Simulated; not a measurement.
**ZrNbO3: a trial structure relaxed**

The task: take a trial cell of ZrNbO3 to zero force and stress.

Program: an electronic-structure code. Level of theory: DFT PBE, scalar-relativistic, plane waves, PAW. These are calculated values, not measurements.

2 further runs of the same task are left out: 1 that didn't finish, 1 set aside as unsound or not needed.

## (1) The system as given

Symmetry: Pm-3m, No. 221, cubic system. The conventional cell has a = 3.654 Å, b = 3.654 Å, c = 3.654 Å, α = 90.00°, β = 90.00°, γ = 90.00°. Zr (site symmetry m-3m) is surrounded by 12 O at 2.58 Å. Nb (site symmetry m-3m) has 6 O at 1.83 Å in its first shell of neighbours. O (site symmetry 4/mmm) has 2 Nb at 1.83 Å and 4 Zr at 2.58 Å in its first shell of neighbours.

Structure file:

```xyz
5
Lattice="3.6543 0.0000 0.0000 0.0000 3.6543 0.0000 0.0000 0.0000 3.6543" Properties=species:S:1:pos:R:3 pbc="T T T"
Zr    1.8272    1.8272    1.8272
Nb    0.0000    0.0000    0.0000
O     0.0000    0.0000    1.8272
O     1.8272    0.0000    0.0000
O     0.0000    1.8272    0.0000
```

A structure generator made this guess: species swapped into a database cell of TiCdO3 (Pm-3m, No. 221), with Zr on the Ti sites and Nb on the Cd sites. Its size is a rough estimate.

## (2) The guess as it stands, on a coarse mesh

The input, input.yaml:

```yaml
crystal:
  lattice:
    - [3.6543204, 0.0, 0.0]
    - [0.0, 3.6543204, 0.0]
    - [0.0, 0.0, 3.6543204]
  atoms:
    - { symbol: Zr, position: [0.5, 0.5, 0.5] }
    - { symbol: Nb, position: [0.0, 0.0, 0.0] }
    - { symbol: O, position: [0.0, 0.0, 0.5] }
    - { symbol: O, position: [0.5, 0.0, 0.0] }
    - { symbol: O, position: [0.0, 0.5, 0.0] }
basis:
  ecutwfc: 420
kpoints:
  mp_grid: { grid: [6, 6, 6] }
hamiltonian:
  xc: pbe
scf:
  occupations: { method: gaussian, width: 0.1 }
  lower_state_search: "off"
output:
  forces: true
  stress: true
  eigenvalues: true
```

Run with:

```bash
$ dft run input.yaml --threads 1 --pin off --max-ram 2560MiB --backend cpu --events-out ev --progress --plain --runs-dir out
```

Output, shortened:

```text
[...]
SCF converged after 7 iterations
Free energy (F): -10436.808665 eV
[...]
E sigma→0 (E₀):  -10436.796111 eV
Entropy (-TS):   -0.025108 eV (-5.022 meV/atom)
Fermi energy:    20.216309 eV
[...]
--- Forces (eV/Å), atoms counted from 1 ---
  atom   1  Zr     0.00000000    -0.00000000    -0.00000000
  atom   2  Nb    -0.00000000     0.00000000    -0.00000000
  atom   3  O      0.00000000     0.00000000     0.00000000
  atom   4  O     -0.00000000    -0.00000000     0.00000000
  atom   5  O      0.00000000     0.00000000     0.00000000
[...]
--- Stress (GPa, compression-positive) ---
       92.033968      -0.000000      -0.000000
        0.000000      92.033968       0.000000
        0.000000       0.000000      92.033968
  P = ⅓ Tr σ = 92.0340 GPa (920.340 kbar)
--- Band table (eV; the first three rows and the last of 20) ---
  k-point 0: bands = ["-36.1755", "-30.7092", "-12.9572", "-12.9572", "-12.9572", "-8.7330", "-8.7330", "-8.7330", "-2.8789", "-2.4471", "-2.4471", "12.6381", "12.6381", "12.6381", "13.3694", "13.3694", "13.3694", "15.3059", "15.3059", "15.3059", "17.5548", "17.5548", "17.5548", [...]
[...]
```

It took 4.1 s on 1 thread of Intel Xeon at 2.50GHz (Skylake/Cascade Lake), shared host; peak memory 0.36 GiB.

From the probe: pressure 92.0 GPa, largest force 0.00 eV/Å, gap on this mesh none (metal). A guess like this is first relaxed loosely on the coarse mesh.

## (3) Coarse relaxation

Edit input.yaml of step 2 so:

```diff
@@ -24 +24,6 @@
   eigenvalues: true
+relax:
+  adjacent_minimum: "off"
+  f_tol: 0.04
+  max_steps: 70
+  cell: { stress_tol: 0.4 }
```

Run with:

```bash
$ dft run input.yaml --threads 1 --pin off --max-ram 2560MiB --backend cpu --events-out ev --progress --plain --runs-dir out
```

Output:

```text
Warning: RAYON_NUM_THREADS=1 ignored (pool sized by the plan → 1); use --threads N
Engine: dft, x86_64-unknown-linux-gnu
Pseudopotentials: kind: paw
Pseudopotential: Zr, paw, valence charge 12, recommended cutoff 420 eV (normal), Zr.paw
Pseudopotential: Nb, paw, valence charge 13, recommended cutoff 420 eV (normal), Nb.paw
Pseudopotential: O, paw, valence charge 6, recommended cutoff 420 eV (normal), O.paw
Functional definition: PBE
  parameter kappa = 0.804
  parameter beta = 0.06672455060314922
  exchange = pbe_x(kappa = kappa, mu = beta*pi^2/3)
  correlation = pbe_c(beta = beta)
Crystal: 5 atoms, lattice volume = 48.800 Å³
Basis set: ecut = 420 eV, 949 PW (Γ), exchange–correlation on 50×50×50 points (8 copies of the dense FFT grid, shifted against one another)
Bands: 27, of which v1, the nominal top of the filled ones, is band 22 counted from 1 (21 counted from 0)
Symmetry: 48 space group operations
Space group: Pm-3m (ITA 221), of the structure as read, at distance tolerance 3.7e-5 Å
k-points: 20 of 216
Non-local potential: Zr, projectors of the file, l = 0: 3, l = 1: 2, l = 2: 2, l = 3: 2
Non-local potential: Nb, projectors of the file, l = 0: 3, l = 1: 2, l = 2: 2, l = 3: 1
Non-local potential: O, projectors of the file, l = 0: 2, l = 1: 2, l = 2: 1
PAW form: soft (Blöchl's): semilocal exchange-correlation on the pseudo side does not see the compensation charge
PAW one-centre angular grid: Zr, 590 points (default); XC on 64 Gauss nodes
PAW one-centre angular grid: Nb, 590 points (default); XC on 64 Gauss nodes
PAW one-centre angular grid: O, 110 points (default); XC on 64 Gauss nodes
Initial density: superposition of atomic densities (neutral atoms: chi_scale 0, normalization atom), corrected by the library's trained network
Initial wavefunctions: pseudopotential atomic-orbital guess
Functional: x = pbe(κ = 0.804, μ = 0.2195149727645171), c = pbe(β = 0.06672455060314922)
SCF iter   1: F=—  HF=-10436.820553 eV  |F-HF|=—  |Δ(HF+E_count)|=         —  Δρ=1.03e-2  dr2=1.07e-1  ethr=1.77e-3  ⟨swp⟩=5.2  Hψ=2281  notcnv=0
preconditioner: auto → Kerker (q_TF=auto, 2.671 Å⁻¹)  [metal: Δε(μ)=0.069 eV  Ē_g=15.055 eV  σ=0.100 eV  W_gap=0.36  n_scr=18 (ndim 8)  ℏωp=30.5 eV  f_vac=0.000  D(μ)=4.58/eV (n_scr^D=56)]
SCF iter   2: F=—  HF=-10436.811098 eV  |F-HF|=—  |Δ(HF+E_count)|=   9.45e-3  Δρ=5.85e-3  dr2=3.37e-2  ethr=2.50e-4  ⟨swp⟩=1.0  Hψ=700  notcnv=0
SCF iter   3: F=—  HF=-10436.807025 eV  |F-HF|=—  |Δ(HF+E_count)|=   4.07e-3  Δρ=1.17e-3  dr2=5.26e-4  ethr=7.84e-5  ⟨swp⟩=1.8  Hψ=582  notcnv=0
SCF iter   4: F=—  HF=-10436.807028 eV  |F-HF|=—  |Δ(HF+E_count)|=   2.87e-6  Δρ=3.84e-4  dr2=1.24e-4  ethr=1.22e-6  ⟨swp⟩=2.0  Hψ=817  notcnv=0
SCF iter   5: F=—  HF=-10436.807014 eV  |F-HF|=—  |Δ(HF+E_count)|=   1.40e-5  Δρ=8.43e-5  dr2=2.73e-6  ethr=2.87e-7  ⟨swp⟩=2.2  Hψ=773  notcnv=0
SCF iter   6: F=—  HF=-10436.808665 eV  |F-HF|=—  |Δ(HF+E_count)|=   1.65e-3  Δρ=5.64e-5  dr2=1.61e-6  ethr=6.35e-9  ⟨swp⟩=2.5  Hψ=1004  notcnv=0  defer=5
SCF iter   7: F=-10436.808665 eV  HF=-10436.808665 eV  |F-HF|=4.11e-8  |Δ(HF+E_count)|=   2.04e-8  Δρ=7.52e-6  dr2=4.87e-8  ethr=2.33e-10  ⟨swp⟩=5.2  Hψ=2177  notcnv=0
the search or the solves at the SCF's close seem to have found levels that the self-consistency loop had missed (the run counts 1). By its estimate they hold under 1e-12 electrons; where the run keeps them, the occupations were computed again with them
SCF 1 converged in 7 iterations: F = -10436.808665 eV  dr2 = 4.87e-8
relax step   1: F+E_penalty+E_count = -10436.80866508 eV  Δ(F+E_penalty+E_count) = +0.000e0 eV  max|allowed force component| = 5.001e-29 eV/Å  Δτ_max = 0.0000 Å  P = +92.034 GPa  Ω = 48.800 Å³  (7 SCF iters, dr2 threshold 1.00e-7 eV, accepted)
Crystal: 5 atoms, lattice volume = 56.291 Å³
Basis set: ecut = 420 eV, 1141 PW (Γ), exchange–correlation on 50×50×50 points (8 copies of the dense FFT grid, shifted against one another)
Initial density: handed on by an earlier stage of this run
Initial wavefunctions: those handed on with the density
iter 1 solved again at ethr=5.94e-4 eV; its pass at ethr=3.10e-3 eV (dr2=2.55e-1 eV) is discarded
SCF iter   1: F=—  HF=-10439.517990 eV  |F-HF|=—  |Δ(HF+E_count)|=         —  Δρ=2.58e-2  dr2=2.51e-1  ethr=5.94e-4  ⟨swp⟩=1.0  Hψ=2926  notcnv=0
preconditioner: auto → Kerker (q_TF=auto, 2.609 Å⁻¹)  [metal: Δε(μ)=0.036 eV  Ē_g=10.524 eV  σ=0.100 eV  W_gap=0.20  n_scr=18 (ndim 8)  ℏωp=25.7 eV  f_vac=0.000  D(μ)=5.73/eV (n_scr^D=80)]
SCF iter   2: F=—  HF=-10439.462118 eV  |F-HF|=—  |Δ(HF+E_count)|=   5.59e-2  Δρ=1.06e-2  dr2=4.13e-2  ethr=5.84e-4  ⟨swp⟩=2.0  Hψ=824  notcnv=0
SCF iter   3: F=—  HF=-10439.452094 eV  |F-HF|=—  |Δ(HF+E_count)|=   1.00e-2  Δρ=2.76e-3  dr2=4.57e-3  ethr=9.61e-5  ⟨swp⟩=2.1  Hψ=836  notcnv=0
SCF iter   4: F=—  HF=-10439.451871 eV  |F-HF|=—  |Δ(HF+E_count)|=   2.23e-4  Δρ=8.32e-4  dr2=6.41e-4  ethr=1.06e-5  ⟨swp⟩=1.6  Hψ=606  notcnv=0
SCF iter   5: F=—  HF=-10439.451882 eV  |F-HF|=—  |Δ(HF+E_count)|=   1.17e-5  Δρ=1.32e-4  dr2=6.51e-6  ethr=1.49e-6  ⟨swp⟩=1.6  Hψ=575  notcnv=0
SCF iter   6: F=—  HF=-10439.453923 eV  |F-HF|=—  |Δ(HF+E_count)|=   2.04e-3  Δρ=5.18e-5  dr2=8.84e-7  ethr=1.16e-9  ⟨swp⟩=7.2  Hψ=2588  notcnv=0
SCF iter   7: F=-10439.453923 eV  HF=-10439.453923 eV  |F-HF|=7.87e-9  |Δ(HF+E_count)|=   3.39e-8  Δρ=7.44e-6  dr2=3.49e-8  ethr=1.16e-9  ⟨swp⟩=4.3  Hψ=1810  notcnv=0
SCF 2 converged in 7 iterations: F = -10439.453923 eV  dr2 = 3.49e-8
relax step   2: F+E_penalty+E_count = -10439.45392314 eV  Δ(F+E_penalty+E_count) = -2.645e0 eV  max|allowed force component| = 5.075e-30 eV/Å  Δτ_max = 0.0000 Å  P = +29.061 GPa  Ω = 56.291 Å³  energy of the carried Pulay correction = -3.166e-2 eV  (7 SCF iters, dr2 threshold 5.00e-7 eV, accepted)
Crystal: 5 atoms, lattice volume = 60.572 Å³
Basis set: ecut = 420 eV, 1213 PW (Γ), exchange–correlation on 50×50×50 points (8 copies of the dense FFT grid, shifted against one another)
iter 1 solved again at ethr=9.64e-5 eV; its pass at ethr=3.10e-3 eV (dr2=4.15e-2 eV) is discarded
SCF iter   1: F=—  HF=-10439.909811 eV  |F-HF|=—  |Δ(HF+E_count)|=         —  Δρ=1.08e-2  dr2=4.02e-2  ethr=9.64e-5  ⟨swp⟩=1.0  Hψ=2895  notcnv=0
preconditioner: auto → Kerker (q_TF=auto, 2.577 Å⁻¹)  [metal: Δε(μ)=0.047 eV  Ē_g=10.138 eV  σ=0.100 eV  W_gap=0.26  n_scr=18 (ndim 8)  ℏωp=24.8 eV  f_vac=0.000  D(μ)=6.20/eV (n_scr^D=80)]
SCF iter   2: F=—  HF=-10439.900197 eV  |F-HF|=—  |Δ(HF+E_count)|=   9.61e-3  Δρ=4.50e-3  dr2=7.89e-3  ethr=9.34e-5  ⟨swp⟩=2.1  Hψ=711  notcnv=0
SCF iter   3: F=—  HF=-10439.898483 eV  |F-HF|=—  |Δ(HF+E_count)|=   1.71e-3  Δρ=1.30e-3  dr2=1.53e-3  ethr=1.83e-5  ⟨swp⟩=2.8  Hψ=1050  notcnv=0
SCF iter   4: F=—  HF=-10439.898387 eV  |F-HF|=—  |Δ(HF+E_count)|=   9.63e-5  Δρ=2.77e-4  dr2=6.59e-5  ethr=3.56e-6  ⟨swp⟩=1.8  Hψ=614  notcnv=0
SCF iter   5: F=—  HF=-10439.900675 eV  |F-HF|=—  |Δ(HF+E_count)|=   2.29e-3  Δρ=6.54e-5  dr2=1.66e-6  ethr=1.53e-7  ⟨swp⟩=2.0  Hψ=906  notcnv=0
SCF iter   6: F=-10439.900676 eV  HF=-10439.900675 eV  |F-HF|=2.62e-9  |Δ(HF+E_count)|=   2.43e-7  Δρ=1.11e-5  dr2=5.72e-8  ethr=1.16e-9  ⟨swp⟩=5.3  Hψ=2168  notcnv=0
SCF 3 converged in 6 iterations: F = -10439.900676 eV  dr2 = 5.72e-8
relax step   3: F+E_penalty+E_count = -10439.90067550 eV  Δ(F+E_penalty+E_count) = -4.468e-1 eV  max|allowed force component| = 2.177e-29 eV/Å  Δτ_max = 0.0000 Å  P = +6.768 GPa  Ω = 60.572 Å³  energy of the carried Pulay correction = -4.782e-2 eV  (6 SCF iters, dr2 threshold 5.00e-7 eV, accepted)
[... 11 lines left out ...]
relax step   4: F+E_penalty+E_count = -10439.92723866 eV  Δ(F+E_penalty+E_count) = -2.656e-2 eV  max|allowed force component| = 1.633e-29 eV/Å  Δτ_max = 0.0000 Å  P = -0.765 GPa  Ω = 62.384 Å³  energy of the carried Pulay correction = -5.429e-2 eV  (6 SCF iters, dr2 threshold 5.00e-7 eV, accepted)
[... 12 lines left out ...]
relax step   5: F+E_penalty+E_count = -10439.92838998 eV  Δ(F+E_penalty+E_count) = -1.151e-3 eV  max|allowed force component| = 2.388e-29 eV/Å  Δτ_max = 0.0000 Å  P = -0.001 GPa  Ω = 62.189 Å³  energy of the carried Pulay correction = -5.361e-2 eV  (6 SCF iters, dr2 threshold 5.00e-7 eV, accepted)
[... 11 lines left out ...]
relax step   6: F+E_penalty+E_count = -10440.13248922 eV  Δ(F+E_penalty+E_count) = -2.041e-1 eV  max|allowed force component| = 6.395e-29 eV/Å  Δτ_max = 0.0000 Å  P = +4.250 GPa  Ω = 62.189 Å³  stress off target by 4.25e0 GPa  SCF on the basis re-selected at this cell (its energy is not comparable with the rows above)  (6 SCF iters)
[... 13 lines left out ...]
relax step   7: F+E_penalty+E_count = -10440.14465137 eV  Δ(F+E_penalty+E_count) = -1.216e-2 eV  max|allowed force component| = 8.677e-30 eV/Å  Δτ_max = 0.0000 Å  P = +0.570 GPa  Ω = 63.289 Å³  energy of the carried Pulay correction = -4.192e-3 eV  (6 SCF iters, dr2 threshold 5.00e-7 eV, accepted)
[... 12 lines left out ...]
relax step   8: F+E_penalty+E_count = -10440.14425057 eV  Δ(F+E_penalty+E_count) = +4.008e-4 eV  max|allowed force component| = 4.207e-30 eV/Å  Δτ_max = 0.0000 Å  P = +0.019 GPa  Ω = 63.463 Å³  energy of the carried Pulay correction = -4.911e-3 eV  (6 SCF iters, dr2 threshold 5.00e-7 eV, accepted)
iter 1 solved again at ethr=1.58e-8 eV; its pass at ethr=3.10e-3 eV (dr2=6.79e-6 eV) is discarded
SCF iter   1: F=—  HF=-10440.150302 eV  |F-HF|=—  |Δ(HF+E_count)|=         —  Δρ=1.94e-4  dr2=3.66e-6  ethr=1.58e-8  ⟨swp⟩=3.5  Hψ=3982  notcnv=0
preconditioner: auto → Kerker (q_TF=auto, 2.557 Å⁻¹)  [metal: Δε(μ)=0.047 eV  Ē_g=9.846 eV  σ=0.100 eV  W_gap=0.26  n_scr=18 (ndim 8)  ℏωp=24.2 eV  f_vac=0.000  D(μ)=6.53/eV (n_scr^D=80)]
SCF iter   2: F=—  HF=-10440.149047 eV  |F-HF|=—  |Δ(HF+E_count)|=   1.26e-3  Δρ=9.41e-5  dr2=6.63e-7  ethr=8.50e-9  ⟨swp⟩=2.6  Hψ=988  notcnv=0
SCF iter   3: F=—  HF=-10440.149055 eV  |F-HF|=—  |Δ(HF+E_count)|=   8.20e-6  Δρ=3.38e-5  dr2=1.17e-7  ethr=1.54e-9  ⟨swp⟩=2.2  Hψ=820  notcnv=0
iter 4 did not close the SCF: its close was put off for the readings that it lacked (scf_convergence_deferred on its scf_iter line)
SCF iter   4: F=-10440.149056 eV  HF=-10440.149056 eV  |F-HF|=9.97e-10  |Δ(HF+E_count)|=   9.87e-7  Δρ=2.11e-6  dr2=2.31e-9  ethr=2.71e-10  ⟨swp⟩=2.1  Hψ=756  notcnv=0
iter 5 did not close the SCF: its close was put off for the readings that it lacked (scf_convergence_deferred on its scf_iter line)
SCF iter   5: F=-10440.149056 eV  HF=-10440.149056 eV  |F-HF|=3.64e-12  |Δ(HF+E_count)|=  3.60e-10  Δρ=2.83e-7  dr2=3.81e-11  ethr=5.37e-12  ⟨swp⟩=2.5  Hψ=781  notcnv=0
SCF iter   6: F=-10440.149056 eV  HF=-10440.149056 eV  |F-HF|=0.00e0  |Δ(HF+E_count)|=  3.64e-12  Δρ=9.17e-8  dr2=6.23e-12  ethr=1.00e-12  ⟨swp⟩=1.9  Hψ=1314  notcnv=0
SCF 9 converged in 6 iterations: F = -10440.149056 eV  dr2 = 6.23e-12
relax step   9: F+E_penalty+E_count = -10440.14905627 eV  Δ(F+E_penalty+E_count) = -4.806e-3 eV  max|allowed force component| = 4.339e-30 eV/Å  Δτ_max = 0.0000 Å  P = +0.038 GPa  Ω = 63.463 Å³  stress off target by 3.80e-2 GPa  SCF on the basis re-selected at this cell (its energy is not comparable with the rows above)  (6 SCF iters)
basis re-selected at this cell: Δ(F+E_penalty+E_count) = -4.806e-3 eV, ΔP = +0.019 GPa vs the last step (what re-selecting the basis moved, of the pressure what is left beyond the Pulay correction that the steps carried, after the strain that the cell walked since its last selection, with what the two solves' SCF thresholds leave and, on support functions, any second-order correction that the steps lacked; it is no measure of the basis error at this ecutwfc). This SCF's stress stands 3.80e-2 GPa from its target on what of the cell is left free (relax.cell.stress_tol is 4.00e-1 GPa) and its largest allowed force component is 4.34e-30 eV/Å (relax.f_tol is 4.00e-2 eV/Å): within both
SCF converged after 6 iterations
Free energy (F): -10440.149056 eV
Harris-Foulkes:  -10440.149056 eV  (|F-HF|=0.00e0)
Internal energy: -10440.116404 eV  (E = F + TS)
E sigma→0 (E₀):  -10440.132730 eV
Entropy (-TS):   -0.032652 eV (-6.530 meV/atom)
Fermi energy:    14.815856 eV
--- Per-component energies (eV) ---
  E_band       = -191.685557
  E_kinetic    = 1253.355698
  E_local      = -2406.459322  (includes V_loc(G=0)·N_el)
  E_nonlocal   = 342.686891
  E_hartree    = 798.966526
  E_xc         = -557.767108
  E_vxc        = -685.395166  (∫ρ·V_xc dr)
  E_paw        = -6500.799636  (= ΣΔE_a)
  E_vpaw       = -293.814062  (= ΣTr[D̂ρ^β])
  E_aug_tail   = 0.007292  (compensation charges beyond the density's cutoff)
  E_ewald      = -3370.106746
  E_smearing   = -0.032652  (= −TS)
  E_closure    = 0.000000  (closes the sum)
  Σ components = -10440.149056   (vs F -10440.149056, Δ=0.00e0)
--- Forces (eV/Å), atoms counted from 1 ---
  atom   1  Zr    -0.00000000    -0.00000000    -0.00000000
  atom   2  Nb     0.00000000     0.00000000     0.00000000
  atom   3  O     -0.00000000     0.00000000     0.00000000
  atom   4  O      0.00000000    -0.00000000     0.00000000
  atom   5  O      0.00000000     0.00000000     0.00000000
  max |Σ_I F_I| component: 1.97e-30 eV/Å
--- Stress (GPa, compression-positive) ---
        0.037961      -0.000000      -0.000000
        0.000000       0.037961       0.000000
       -0.000000       0.000000       0.037961
  P = ⅓ Tr σ = 0.0380 GPa (0.380 kbar)
--- Band table (eV; the first three rows and the last of 20) ---
  k-point 0: bands = ["-41.8604", "-36.2468", "-18.1208", "-18.1208", "-18.1208", "-14.2094", "-14.2094", "-14.2094", "-6.4369", "-5.8451", "-5.8451", "8.3764", "8.3764", "8.3764", "9.5530", "9.5530", "9.5530", "10.2855", "10.2855", "10.2855", "13.0107", "13.0107", "13.0107", "13.5617", "13.5617", "14.3849", "16.1008"]
  k-point 1: bands = ["-41.8596", "-36.2463", "-18.1695", "-18.1187", "-18.1187", "-14.2305", "-14.2089", "-14.2089", "-6.3159", "-5.8366", "-5.6627", "7.9883", "8.3111", "8.3111", "9.1853", "9.1853", "9.2649", "9.3556", "10.2083", "10.2083", "13.1455", "13.7236", "13.7236", "13.8556", "14.0002", "15.0199", "15.8727"]
  k-point 2: bands = ["-41.8582", "-36.2451", "-18.2639", "-18.1145", "-18.1145", "-14.2721", "-14.2079", "-14.2079", "-6.1581", "-5.8195", "-5.1680", "6.9242", "8.1933", "8.1933", "8.2737", "8.6112", "8.6112", "8.8023", "10.1351", "10.1351", "13.4996", "14.5280", "14.7841", "15.0783", "15.0783", "15.3393", "16.4791"]
  k-point 19: bands = ["-41.8521", "-36.2394", "-18.2961", "-18.2961", "-18.2961", "-14.2599", "-14.2599", "-14.2599", "-4.8201", "-4.8201", "-4.8201", "6.1626", "6.1626", "6.3947", "6.3947", "6.3947", "6.6917", "10.6804", "10.6804", "10.6804", "14.5669", "14.5669", "14.5669", "15.8109", "15.8109", "17.3871", "17.4788"]
--- Relaxed structure (7 steps of the walk, 7 accepted, 2 SCFs on fresh bases) ---
  F+E_penalty+E_count = -10440.14905627 eV   max|allowed force component| = 4.339e-30 eV/Å   (the final SCF, on the basis selected at the relaxed cell)
  cell:  # Å, volume = 63.4630 Å³
    - [3.9887816884018155, -7.182113750944066e-34, -1.7654357823549661e-34]
    - [-1.2317926935976694e-33, 3.9887816884018155, 3.851859888774472e-34]
    - [-1.7654357823549661e-34, 3.851859888774472e-34, 3.9887816884018155]
  atoms:
    - { symbol: Zr, position: [0.5, 0.5, 0.5] }
    - { symbol: Nb, position: [4.885990710126448e-36, -5.4898772023975145e-37, -1.0979754404365628e-37] }
    - { symbol: O, position: [5.29773150033722e-36, 1.646963160702655e-36, 0.5] }
    - { symbol: O, position: [0.5, 1.2369555078306681e-47, -3.842914041660241e-37] }
    - { symbol: O, position: [2.0038051789234397e-36, 0.5, 1.646963160707263e-37] }
```

Wall time 37 s (1 thread of Intel Xeon at 2.50GHz (Skylake/Cascade Lake), shared host); peak memory 0.39 GiB.

The steps of the relaxation:

```csv
step,energy from step 1 (eV/cell),largest force component (eV/Å),pressure (GPa),volume (Å³)
1,0.0000,0.0000,92.03,48.80
2,-2.6453,0.0000,29.06,56.29
3,-3.0920,0.0000,6.77,60.57
4,-3.1186,0.0000,-0.77,62.38
5,-3.1197,0.0000,0.00,62.19
6,-3.3238,0.0000,4.25,62.19
7,-3.3360,0.0000,0.57,63.29
8,-3.3356,0.0000,0.02,63.46
9,-3.3404,0.0000,0.04,63.46
```

Step 1 is the start. Steps 6, 9 each repeat the geometry before them on a plane-wave basis chosen anew, so the energy can jump there without any move.

|  | before | after | change |
| --- | --- | --- | --- |
| a (Å) | 3.654 | 3.989 | +9.2 % |
| b (Å) | 3.654 | 3.989 | +9.2 % |
| c (Å) | 3.654 | 3.989 | +9.2 % |
| volume (Å³/atom) | 9.76 | 12.69 | +30.0 % |
| shortest distance (Å) | 1.827 | 1.994 | +9.2 % |
| space group (0.01 Å) | Pm-3m | Pm-3m | same |

The run keeps the 48 symmetry operations of the start, so it could not have lowered the symmetry.

(Part 1 of 2 ends here.)
